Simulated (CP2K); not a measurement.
**Two attempts at AlSnNH6O (SMILES [NH2][SnH2][AlH][OH])**

Wanted: energy and forces of AlSnNH6O, IPEA1-xTB.

The calculation is run with CP2K 2026.2.

3 further runs of the same task are left out: 1 that didn't finish, 2 set aside as unsound or not needed.

## Step 1: Starting point

The species is AlSnNH6O (10 atoms), meant as a singlet with charge 0. As SMILES, `[NH2][SnH2][AlH][OH]`. The shape comes from GFN2-xTB, which is rough for such elements, and wasn't checked as a minimum. This is one conformer, not always the lowest.

Bond lengths: N1–Sn2 2.048 Å, Sn2–Al3 2.661 Å, Al3–O4 1.634 Å, N1–H5 1.011 Å, N1–H6 1.011 Å, Sn2–H7 1.696 Å, Sn2–H8 1.700 Å, Al3–H9 1.532 Å, O4–H10 0.949 Å. Some angles: N1–Sn2–Al3 118.0°, Sn2–Al3–O4 116.5°, N1–Sn2–H7 99.5°, N1–Sn2–H8 98.9°, Al3–Sn2–H7 117.5°, Al3–Sn2–H8 117.7°, Sn2–N1–H5 115.0°, Sn2–N1–H6 114.6°, Sn2–Al3–H9 117.7°, O4–Al3–H9 125.8°.

## Step 2: The input as first written

The input, mol.inp:

```
&GLOBAL
    PROJECT_NAME mol
    RUN_TYPE ENERGY_FORCE
    PRINT_LEVEL MEDIUM
&END GLOBAL

&FORCE_EVAL
    METHOD Quickstep
    &DFT
        CHARGE 1
        &QS
            METHOD XTB
            EPS_DEFAULT 1.0E-10
            &XTB
                GFN_TYPE TBLITE
                &TBLITE
                    METHOD IPEA1
                &END TBLITE
                CHECK_ATOMIC_CHARGES F
            &END XTB
        &END QS
        ! no periodic images
        &POISSON
            PERIODIC NONE
            POISSON_SOLVER ANALYTIC
        &END POISSON
        ! self-consistent field
        &SCF
            SCF_GUESS ATOMIC
            EPS_SCF 1.0E-06
            MAX_SCF 150
            ADDED_MOS 4
            &DIAGONALIZATION
                ALGORITHM STANDARD
            &END DIAGONALIZATION
            &MIXING
                METHOD DIRECT_P_MIXING
                ALPHA 0.4
            &END MIXING
            &SMEAR ON
                METHOD FERMI_DIRAC
                ELECTRONIC_TEMPERATURE [K] 300
            &END SMEAR
        &END SCF
        &PRINT
            &MOMENTS
                PERIODIC F
                REFERENCE COM
                MAX_MOMENT 1
            &END MOMENTS
            &MO ON
                ENERGIES T
                OCCUPATION_NUMBERS T
                NDIGITS 6
                &EACH
                    QS_SCF 0
                &END EACH
                ADD_LAST NUMERIC
            &END MO
            &HIRSHFELD OFF
            &END HIRSHFELD
        &END PRINT
    &END DFT
    &SUBSYS
        ! box in angstrom
        &CELL
            ABC 12.2 13.2 12.1
            PERIODIC NONE
        &END CELL
        &COORD
            N     -0.445770     2.075790    -0.595840
            Sn     0.933300     0.582840    -0.342790
            Al     0.157880    -1.636480     0.904940
            O     -1.216580    -2.334930     0.362570
            H     -0.831300     2.450090     0.260380
            H     -1.233620     1.825860    -1.177830
            H      2.190260     1.478270     0.359880
            H      1.464630     0.440790    -1.951380
            H      0.982800    -2.100500     2.110130
            H     -2.001610    -2.781730     0.069940
        &END COORD
        &TOPOLOGY
            &CENTER_COORDINATES
            &END CENTER_COORDINATES
        &END TOPOLOGY
    &END SUBSYS
    &PRINT
        &FORCES ON
        &END FORCES
    &END PRINT
&END FORCE_EVAL
```

The run is started by

```
$ OMP_NUM_THREADS=1 cp2k.psmp -i mol.inp -o mol.out
```

The log of the run:

```text
CP2K| version string:                                       CP2K version 2026.2
[...]
 GLOBAL| Method name                                                        CP2K
[...]
 GLOBAL| Run type                                                   ENERGY_FORCE
[...]
                             - Atoms:                                         10
[...]
                             - Spherical basis functions:                     40
[...]
 Number of electrons:                                                         23
[...]
  *** SCF run converged in    21 steps ***
[...]
  Fermi energy:                                                -0.55190554561868
[...]
 TB_DIPOLE| Moment [Debye]         -1.74228444      -1.86693150       1.58086328
 TB_DIPOLE| Derivative [a.u.]       0.00000000       0.00000000       0.00000000
[...]
 ENERGY| Total FORCE_EVAL ( QS ) energy [hartree]            -15.259658539887537
 FORCES| Atomic forces [hartree/bohr]
 FORCES|   Atom     x               y               z               |f|
 FORCES|      1 -1.10585120E-02 -4.29407495E-03  5.43994458E-03   1.30507764E-02
 FORCES|      2  3.08754634E-02 -1.19215674E-02 -6.00785326E-03   3.36379593E-02
 FORCES|      3  6.14762893E-03  4.23224291E-03  5.60542324E-03   9.33413045E-03
 FORCES|      4  1.47044884E-02  8.47903289E-03  4.72006579E-03   1.76180305E-02
 FORCES|      5 -2.68060440E-03  9.59941466E-03  2.49080938E-03   1.02731949E-02
 FORCES|      6 -5.51740244E-03  5.18161687E-03 -6.47056110E-03   9.95786343E-03
 FORCES|      7 -9.72899904E-03 -8.05301518E-03 -7.06456663E-04   1.26492512E-02
 FORCES|      8 -6.07023035E-03 -3.19301053E-03  1.11132332E-02   1.30593631E-02
 FORCES|      9 -8.95211204E-03  4.25863596E-03 -1.29112044E-02   1.62780677E-02
 FORCES|     10 -7.71972042E-03 -4.28927523E-03 -3.27340073E-03   9.41844561E-03
 FORCES| Sum     4.94396191E-17  6.93889390E-18  8.02309608E-17
 FORCES| Total atomic force                                       9.44956679E-17
[...]
```

It took 0.88 s on 1 thread of Intel Xeon Platinum 8488C (Sapphire Rapids), shared host; peak memory 0.19 GiB.

## Step 3: Reading the log

The program ended normally, but the settings are unsound, so its numbers aren't properties of the molecule.

The fault: the electron count doesn't fit the spin or reference typed: an even count needs an odd multiplicity, an odd count an even one. To mend it: charge 0 in place of 1. That is the species meant; for the charge typed, the multiplicity would have to change.

## Step 4: Second attempt

The input, calc.inp:

```
&FORCE_EVAL
  METHOD QUICKSTEP
  &DFT
    CHARGE 0
    MULTIPLICITY 1
    # Quickstep
    &QS
      METHOD XTB
      EPS_DEFAULT 1.0E-10
      &XTB
        GFN_TYPE TBLITE
        &TBLITE
          METHOD IPEA1
        &END TBLITE
        CHECK_ATOMIC_CHARGES F
      &END XTB
    &END QS
    # isolated system
    &POISSON
      PERIODIC NONE
      POISSON_SOLVER ANALYTIC
    &END POISSON
    # self-consistent field
    &SCF
      SCF_GUESS ATOMIC
      EPS_SCF 1.0E-06
      MAX_SCF 150
      ADDED_MOS 4
      &DIAGONALIZATION
        ALGORITHM STANDARD
      &END DIAGONALIZATION
      &MIXING
        METHOD DIRECT_P_MIXING
        ALPHA 0.4
      &END MIXING
      &SMEAR ON
        METHOD FERMI_DIRAC
        ELECTRONIC_TEMPERATURE [K] 300
      &END SMEAR
    &END SCF
    # extra output
    &PRINT
      &MOMENTS
        PERIODIC F
        REFERENCE COM
        MAX_MOMENT 1
      &END MOMENTS
      &MO ON
        ENERGIES T
        OCCUPATION_NUMBERS T
        NDIGITS 6
        &EACH
          QS_SCF 0
        &END EACH
        ADD_LAST NUMERIC
      &END MO
      &HIRSHFELD OFF
      &END HIRSHFELD
    &END PRINT
  &END DFT
  &SUBSYS
    &CELL
      ABC [angstrom] 12.2 13.2 12.1
      PERIODIC NONE
    &END CELL
    &COORD
      N     -0.445770     2.075790    -0.595840
      Sn     0.933300     0.582840    -0.342790
      Al     0.157880    -1.636480     0.904940
      O     -1.216580    -2.334930     0.362570
      H     -0.831300     2.450090     0.260380
      H     -1.233620     1.825860    -1.177830
      H      2.190260     1.478270     0.359880
      H      1.464630     0.440790    -1.951380
      H      0.982800    -2.100500     2.110130
      H     -2.001610    -2.781730     0.069940
    &END COORD
    &TOPOLOGY
      &CENTER_COORDINATES
      &END CENTER_COORDINATES
    &END TOPOLOGY
  &END SUBSYS
  &PRINT
    &FORCES ON
    &END FORCES
  &END PRINT
&END FORCE_EVAL
&GLOBAL
  PROJECT calc
  RUN_TYPE ENERGY_FORCE
  PRINT_LEVEL MEDIUM
&END GLOBAL
```

The run is started by

```
$ OMP_NUM_THREADS=1 cp2k.psmp calc.inp > calc.out
```

The log of the run:

```text
CP2K| version string:                                       CP2K version 2026.2
[...]
 GLOBAL| Method name                                                        CP2K
[...]
 GLOBAL| Run type                                                   ENERGY_FORCE
[...]
                             - Atoms:                                         10
[...]
                             - Spherical basis functions:                     40
[...]
 Number of electrons:                                                         24
[...]
  *** SCF run converged in    18 steps ***
[...]
  Fermi energy:                                                -0.29431219785645
[...]
 TB_DIPOLE| Moment [Debye]         -1.03215896      -1.11335578       0.33653204
 TB_DIPOLE| Derivative [a.u.]       0.00000000       0.00000000       0.00000000
[...]
 ENERGY| Total FORCE_EVAL ( QS ) energy [hartree]            -15.730205618414418
 FORCES| Atomic forces [hartree/bohr]
 FORCES|   Atom     x               y               z               |f|
 FORCES|      1 -1.18275275E-02  1.93572859E-02 -4.89359150E-03   2.32065112E-02
 FORCES|      2  2.45480304E-02 -3.83769788E-02  6.63217900E-03   4.60367690E-02
 FORCES|      3  2.11690776E-02  2.36616242E-02 -1.58085244E-03   3.17883847E-02
 FORCES|      4  1.10430063E-03  1.68305610E-03 -8.82813778E-04   2.19807140E-03
 FORCES|      5 -4.09746600E-03  3.20126328E-03  4.41045471E-03   6.81831540E-03
 FORCES|      6 -6.33878871E-03  6.13235862E-04 -3.22402615E-03   7.13797206E-03
 FORCES|      7 -7.08261769E-03 -3.84872917E-03 -5.77789698E-03   9.91767529E-03
 FORCES|      8 -2.44009160E-03  2.98401505E-03  9.07088152E-03   9.85592636E-03
 FORCES|      9 -9.38400617E-03 -4.53112117E-03 -3.70152634E-03   1.10585681E-02
 FORCES|     10 -5.65091104E-03 -4.74365121E-03 -5.28080292E-05   7.37819836E-03
 FORCES| Sum     3.90312782E-17 -6.15826834E-17 -1.00390345E-16
 FORCES| Total atomic force                                       1.24072918E-16
[...]
```

Wall time 0.88 s (1 thread of Intel Xeon Platinum 8488C (Sapphire Rapids), shared host); peak memory 0.19 GiB.

## Step 5: Outcome

At IPEA1-xTB:

| quantity | value |
| --- | --- |
| total energy | -15.73021 Eh |
| dipole moment (from atomic charges alone) | 1.56 D |
| HOMO energy | -10.59 eV |
| LUMO energy | -7.11 eV |
| HOMO–LUMO gap | 3.48 eV |
| largest force on an atom | 2.367 eV/Å |

The dipole comes from point charges on the atoms alone, without atomic dipoles, so it is partial. The largest force is 2.37 eV/Å: the shape isn't a stationary point for this species at this level.
